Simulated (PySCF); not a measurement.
# RbSe at other levels of theory

What do other methods print for RbSe?

The runs use PySCF 2.14.0; method and basis as typed in the scripts.

3 further runs of the same task are left out: 1 for a known fault of the program, 2 that didn't finish.

## (1) Where the work starts

RbSe: 2 atoms, charge 0, spin multiplicity 2.

Bond lengths: Rb1–Se2 3.396 Å.

## (2) The base run

Contents of input.py:

```python
from pyscf import gto, scf, mp

mol = gto.M(
    atom='Rb 0 0 0; Se 0 0 3.396',
    basis='lanl2dz',
    ecp={'Rb': 'lanl2dz', 'Se': 'lanl2dz'},
    charge=0,
    spin=1,
    verbose=3,
)
mf = scf.UHF(mol)
mf.kernel()
mp.MP2(mf).kernel()
mf.dip_moment()
print('orbital energies (hartree):', [e[max(0, n-3):n+3].round(4) for e, n in zip(mf.mo_energy, mol.nelec)])
```

Started as:

```
$ OMP_NUM_THREADS=1 python input.py
```

The log of this run is left out.

It gives: E(SCF) = -32.632572 Eh, E(MP2) − E(SCF) = -0.01936 Eh, ⟨S²⟩ = 0.757, μ = 14.04 D (of the SCF density).

The bond length is a typed value, not an optimised one.

## (3) Pbe0 (UKS)

Variant 1 changes functional: none (Hartree–Fock) → pbe0; SCF type: UHF → UKS; step after the SCF: mp2 → analyze.

input.py: that of step 2 with these lines changed.

```diff
@@ -1,2 +1,2 @@
-from pyscf import gto, scf, mp
+from pyscf import gto, dft
 
@@ -10,5 +10,5 @@
 )
-mf = scf.UHF(mol)
+mf = dft.UKS(mol, xc='pbe0')
 mf.kernel()
-mp.MP2(mf).kernel()
+mf.mulliken_pop()
 mf.dip_moment()
```

Started as:

```
$ OMP_NUM_THREADS=1 python input.py
```

Output:

```text
WARN: HOMO -0.025361324057924 >= LUMO -0.025361324057924

WARN: HOMO -0.615435413660529 >= LUMO -0.615336447991055

converged SCF energy = -33.0971376599603  <S^2> = 0.75739117  2S+1 = 2.0073776
 ** Mulliken pop       alpha | beta **
pop of  0 Rb 4s        0.99981 | 0.99981
pop of  0 Rb 5s        0.08039 | 0.11921
pop of  0 Rb 6s        0.00715 | 0.01783
pop of  0 Rb 4px       0.99722 | 0.99702
pop of  0 Rb 4py       0.99731 | 0.99726
pop of  0 Rb 4pz       0.99764 | 0.99732
pop of  0 Rb 5px       0.01620 | 0.00522
pop of  0 Rb 5py       0.02566 | 0.03285
pop of  0 Rb 5pz       0.01956 | 0.01948
pop of  0 Rb 6px       0.00044 | -0.00062
pop of  0 Rb 6py       0.00233 | 0.00383
pop of  0 Rb 6pz       0.00372 | 0.00521
pop of  1 Se 4s        0.22233 | 0.22176
pop of  1 Se 5s        0.76702 | 0.76511
pop of  1 Se 4px       0.45492 | 0.01856
pop of  1 Se 4py       0.42455 | 0.39184
pop of  1 Se 4pz       0.39456 | 0.36408
pop of  1 Se 5px       0.53122 | 0.02503
pop of  1 Se 5py       0.55015 | 0.52900
pop of  1 Se 5pz       0.50784 | 0.49019
In total             8.00000 | 7.00000
 ** Mulliken atomic charges   ( Nelec_alpha | Nelec_beta ) **
charge of  0Rb =      0.65815  (     4.14742      4.19443 )
charge of  1Se =     -0.65815  (     3.85258      2.80557 )
Dipole moment(X, Y, Z, Debye): -0.00000, -0.00000, -12.48813
orbital energies (hartree): [array([-0.1997, -0.1698, -0.1556, -0.0652, -0.0094, -0.0077]), array([-0.5112, -0.1525, -0.1403, -0.0667, -0.0592, -0.0093])]
```

Run time: 2.7 s. Hardware: 1 thread of Intel Xeon Platinum 8488C, shared host; peak memory 0.15 GiB.

Result: E(SCF) = -33.097138 Eh, ⟨S²⟩ = 0.757, μ = 12.49 D.

## (4) Geometry optimisation

Variant 2 changes step after the SCF: mp2 → optimize.

Contents of input.py:

```python
from pyscf import gto, scf
from pyscf.geomopt.geometric_solver import optimize

mol = gto.M(
    atom='Rb 0 0 0; Se 0 0 3.396',
    basis='lanl2dz',
    ecp={'Rb': 'lanl2dz', 'Se': 'lanl2dz'},
    charge=0,
    spin=1,
    verbose=3,
)
mf = scf.UHF(mol)
mf.kernel()
mol_eq = optimize(mf, maxsteps=30)
print('optimised geometry (angstrom)')
print(mol_eq.tostring('raw'))
print('orbital energies (hartree):', [e[max(0, n-3):n+3].round(4) for e, n in zip(mf.mo_energy, mol.nelec)])
```

Started as:

```
$ OMP_NUM_THREADS=1 python input.py
```

Output:

```text
converged SCF energy = -32.6325722137206  <S^2> = 0.7569156  2S+1 = 2.0069037
input.py

Current date and time:

#|     Arguments passed to driver run_optimizer():      |#
logIni                    <dir>
maxiter                   30
----------------------------------------------------------
Custom engine selected.
Bonds will be generated from interatomic distances less than 1.20 times sum of covalent radii
6 internal coordinates being used (instead of 6 Cartesians)
Internal coordinate system (atoms numbered from 1):
Distance 1-2
Translation-X 1-2
Translation-Y 1-2
Translation-Z 1-2
Rotation-A 1-2
Rotation-B 1-2
Rotation-C 1-2
> ===== Optimization Info: ====
> Job type: Energy minimization
> Maximum number of optimization cycles: 30
> Initial / maximum trust radius (Angstrom): 0.100 / 0.300
> Convergence Criteria:
> Will converge when all 5 criteria are reached:
>  |Delta-E| < 1.00e-06
>  RMS-Grad  < 3.00e-04
>  Max-Grad  < 4.50e-04
>  RMS-Disp  < 1.20e-03
>  Max-Disp  < 1.80e-03
> === End Optimization Info ===

Geometry optimization cycle 1
Cartesian coordinates (Angstrom)
 Atom        New coordinates             dX        dY        dZ
  Rb   0.000000   0.000000   0.000000    0.000000  0.000000  0.000000
  Se   0.000000   0.000000   3.396000    0.000000  0.000000  0.000000

WARN: Mole.unit (angstrom) is changed to Bohr

converged SCF energy = -32.6325722137219  <S^2> = 0.75691586  2S+1 = 2.0069039
--------------- UHF_Scanner gradients ---------------
         x                y                z
0 Rb     0.0000000000     0.0000000000    -0.0036989180
1 Se    -0.0000000000    -0.0000000000     0.0036989180
----------------------------------------------
cycle 1: E = -32.6325722137  dE = -32.6326  norm(grad) = 0.00523106
Step    0 : Gradient = 3.699e-03/3.699e-03 (rms/max) Energy = -32.6325722137
Hessian Eigenvalues: 2.10731e-02 5.00000e-02 5.00000e-02 ... 5.00000e-02 5.00000e-02 5.00000e-02

Geometry optimization cycle 2
Cartesian coordinates (Angstrom)
 Atom        New coordinates             dX        dY        dZ
  Rb  -0.000000  -0.000000   0.046443   -0.000000 -0.000000  0.046443
  Se   0.000000   0.000000   3.349557    0.000000  0.000000 -0.046443
converged SCF energy = -32.6328362963531  <S^2> = 0.75597854  2S+1 = 2.0059696
--------------- UHF_Scanner gradients ---------------
         x                y                z
0 Rb    -0.0000000000    -0.0000000000     0.0009129544
1 Se     0.0000000000     0.0000000000    -0.0009129544
----------------------------------------------
cycle 2: E = -32.6328362964  dE = -0.000264083  norm(grad) = 0.00129111
Step    1 : Displace = 4.644e-02/4.644e-02 (rms/max) Trust = 1.000e-01 (=) Grad = 9.130e-04/9.130e-04 (rms/max) E (change) = -32.6328362964 (-2.641e-04) Quality = 0.813
Hessian Eigenvalues: 2.62743e-02 5.00000e-02 5.00000e-02 ... 5.00000e-02 5.00000e-02 5.00000e-02

Geometry optimization cycle 3
Cartesian coordinates (Angstrom)
 Atom        New coordinates             dX        dY        dZ
  Rb  -0.000000  -0.000000   0.037249    0.000000  0.000000 -0.009194
  Se   0.000000   0.000000   3.358751   -0.000000 -0.000000  0.009194
converged SCF energy = -32.6328500936719  <S^2> = 0.75614358  2S+1 = 2.0061342
--------------- UHF_Scanner gradients ---------------
         x                y                z
0 Rb    -0.0000000000    -0.0000000000    -0.0001091071
1 Se     0.0000000000     0.0000000000     0.0001091071
----------------------------------------------
cycle 3: E = -32.6328500937  dE = -1.37973e-05  norm(grad) = 0.000154301
Step    2 : Displace = 9.194e-03/9.194e-03 (rms/max) Trust = 1.414e-01 (+) Grad = 1.091e-04/1.091e-04 (rms/max) E (change) = -32.6328500937 (-1.380e-05) Quality = 0.870
Hessian Eigenvalues: 2.94143e-02 5.00000e-02 5.00000e-02 ... 5.00000e-02 5.00000e-02 5.00000e-02

Geometry optimization cycle 4
Cartesian coordinates (Angstrom)
 Atom        New coordinates             dX        dY        dZ
  Rb  -0.000000   0.000000   0.038230    0.000000  0.000000  0.000981
  Se   0.000000  -0.000000   3.357770   -0.000000 -0.000000 -0.000981
converged SCF energy = -32.6328503012506  <S^2> = 0.75613292  2S+1 = 2.0061235
--------------- UHF_Scanner gradients ---------------
         x                y                z
0 Rb    -0.0000000000    -0.0000000000    -0.0000024073
1 Se     0.0000000000     0.0000000000     0.0000024073
----------------------------------------------
cycle 4: E = -32.6328503013  dE = -2.07579e-07  norm(grad) = 3.40447e-06
Step    3 : Displace = 9.814e-04/9.814e-04 (rms/max) Trust = 2.000e-01 (+) Grad = 2.407e-06/2.407e-06 (rms/max) E (change) = -32.6328503013 (-2.076e-07) Quality = 1.026
Hessian Eigenvalues: 2.94143e-02 5.00000e-02 5.00000e-02 ... 5.00000e-02 5.00000e-02 5.00000e-02
Converged! =D

    #| If this code has benefited your research, please support us by citing: |#
    #| Wang, L.-P.; Song, C.C. (2016) "Geometry optimization made simple with |#
    #| translation and rotation coordinates", J. Chem, Phys. 144, 214108.     |#
    #|                                     |#
optimised geometry (angstrom)
Rb         -0.00000000        0.00000000        0.03823049
Se          0.00000000       -0.00000000        3.35776951
orbital energies (hartree): [array([-0.2884, -0.2474, -0.2391, -0.0167,  0.0164,  0.0187]), array([-0.6406, -0.2145, -0.2101, -0.0167,  0.013 ,  0.0188])]
```

Run time: 2.9 s. Hardware: 1 thread of Intel Xeon Platinum 8488C, shared host.

This run: at the starting geometry E(SCF) = -32.632572 Eh (no change), ⟨S²⟩ = 0.757, optimised bond 3.320 Å in 4 steps; the optimisation lowers the energy by 0.008 eV.

The steps of the relaxation:

```
step  energy from step 1 (hartree)
   1                      0.000000
   2                     -0.000264
   3                     -0.000278
   4                     -0.000278
```

The bond:

```
   bond  before (Å)  after (Å)  change (Å)
Rb1–Se2       3.396      3.320      -0.076
```

## (5) Scan (UKS)

Variant 3 changes functional: none (Hartree–Fock) → scan; SCF type: UHF → UKS; step after the SCF: mp2 → analyze.

input.py: that of step 2 with these lines changed.

```diff
@@ -1,2 +1,2 @@
-from pyscf import gto, scf, mp
+from pyscf import gto, dft
 
@@ -10,5 +10,5 @@
 )
-mf = scf.UHF(mol)
+mf = dft.UKS(mol, xc='scan')
 mf.kernel()
-mp.MP2(mf).kernel()
+mf.mulliken_pop()
 mf.dip_moment()
```

Started as:

```
$ OMP_NUM_THREADS=1 python input.py
```

Output:

```text
converged SCF energy = -33.1165085441135  <S^2> = 0.76075765  2S+1 = 2.0107289
 ** Mulliken pop       alpha | beta **
pop of  0 Rb 4s        0.99965 | 0.99954
pop of  0 Rb 5s        0.07155 | 0.11412
pop of  0 Rb 6s        0.00718 | 0.02099
pop of  0 Rb 4px       0.99757 | 0.99739
pop of  0 Rb 4py       0.99758 | 0.99744
pop of  0 Rb 4pz       0.99805 | 0.99767
pop of  0 Rb 5px       0.02025 | 0.01854
pop of  0 Rb 5py       0.02228 | 0.02553
pop of  0 Rb 5pz       0.01825 | 0.01942
pop of  0 Rb 6px       0.00138 | 0.00132
pop of  0 Rb 6py       0.00183 | 0.00228
pop of  0 Rb 6pz       0.00425 | 0.00617
pop of  1 Se 4s        0.22268 | 0.22167
pop of  1 Se 5s        0.76727 | 0.76452
pop of  1 Se 4px       0.44096 | 0.16483
pop of  1 Se 4py       0.43675 | 0.24132
pop of  1 Se 4pz       0.40592 | 0.36795
pop of  1 Se 5px       0.53984 | 0.22373
pop of  1 Se 5py       0.54156 | 0.32762
pop of  1 Se 5pz       0.50521 | 0.48796
In total             8.00000 | 7.00000
 ** Mulliken atomic charges   ( Nelec_alpha | Nelec_beta ) **
charge of  0Rb =      0.65978  (     4.13981      4.20040 )
charge of  1Se =     -0.65978  (     3.86019      2.79960 )
Dipole moment(X, Y, Z, Debye):  0.00000,  0.00000, -12.49639
orbital energies (hartree): [array([-0.169 , -0.1405, -0.1256, -0.0643, -0.0096, -0.0087]), array([-0.4643, -0.1243, -0.1094, -0.083 , -0.068 , -0.0098])]
```

It took 3.5 s on 1 thread of Intel Xeon Platinum 8488C, shared host.

Result: E(SCF) = -33.116509 Eh, ⟨S²⟩ = 0.761, μ = 12.50 D.

## (6) Gradient

Variant 4 changes step after the SCF: mp2 → gradient.

input.py: that of step 2 with these lines changed.

```diff
@@ -1,2 +1,2 @@
-from pyscf import gto, scf, mp
+from pyscf import gto, scf
 
@@ -12,3 +12,3 @@
 mf.kernel()
-mp.MP2(mf).kernel()
+mf.nuc_grad_method().kernel()
 mf.dip_moment()
```

Started as:

```
$ OMP_NUM_THREADS=1 python input.py
```

Output:

```text
WARN: HOMO -0.00999100373060871 >= LUMO -0.00999100373060871

converged SCF energy = -32.6325722137206  <S^2> = 0.7569156  2S+1 = 2.0069037
--------------- UHF gradients ---------------
         x                y                z
0 Rb     0.0000000000     0.0000000000    -0.0036989106
1 Se    -0.0000000000    -0.0000000000     0.0036989106
----------------------------------------------
Dipole moment(X, Y, Z, Debye): -0.00000, -0.00000, -14.04016
orbital energies (hartree): [array([-0.2884, -0.2474, -0.2391, -0.0167,  0.0164,  0.0187]), array([-0.6406, -0.2145, -0.2101, -0.0167,  0.013 ,  0.0188])]
```

It took 1.8 s on 1 thread of Intel Xeon Platinum 8488C, shared host.

Outcome: E(SCF) = -32.632572 Eh (no change), ⟨S²⟩ = 0.757, μ = 14.04 D, gradient on the second atom 0.0037 Eh/bohr.

## (7) All runs together

```
                  run  E(SCF) (hartree)  from base (eV)  SCF dipole (D)              after the SCF
                 base        -32.632572               0           14.04  MP2 correlation -0.527 eV
           pbe0 (UKS)        -33.097138  not comparable           12.49                        n/a
geometry optimisation        -32.632572          0.0000             n/a    bond 3.320 Å, -0.008 eV
           scan (UKS)        -33.116509  not comparable           12.50                        n/a
             gradient        -32.632572          0.0000           14.04                        n/a
```

SCF columns refer to the geometry typed in the script.

Wall time on 1 thread of Intel Xeon Platinum 8488C, shared host, start-up included: base 1.6 s; pbe0 (UKS) 2.7 s; geometry optimisation 2.9 s; scan (UKS) 3.5 s; gradient 1.8 s.

What this shows: Total energies of different functionals can't be compared with each other; differences within one functional can.
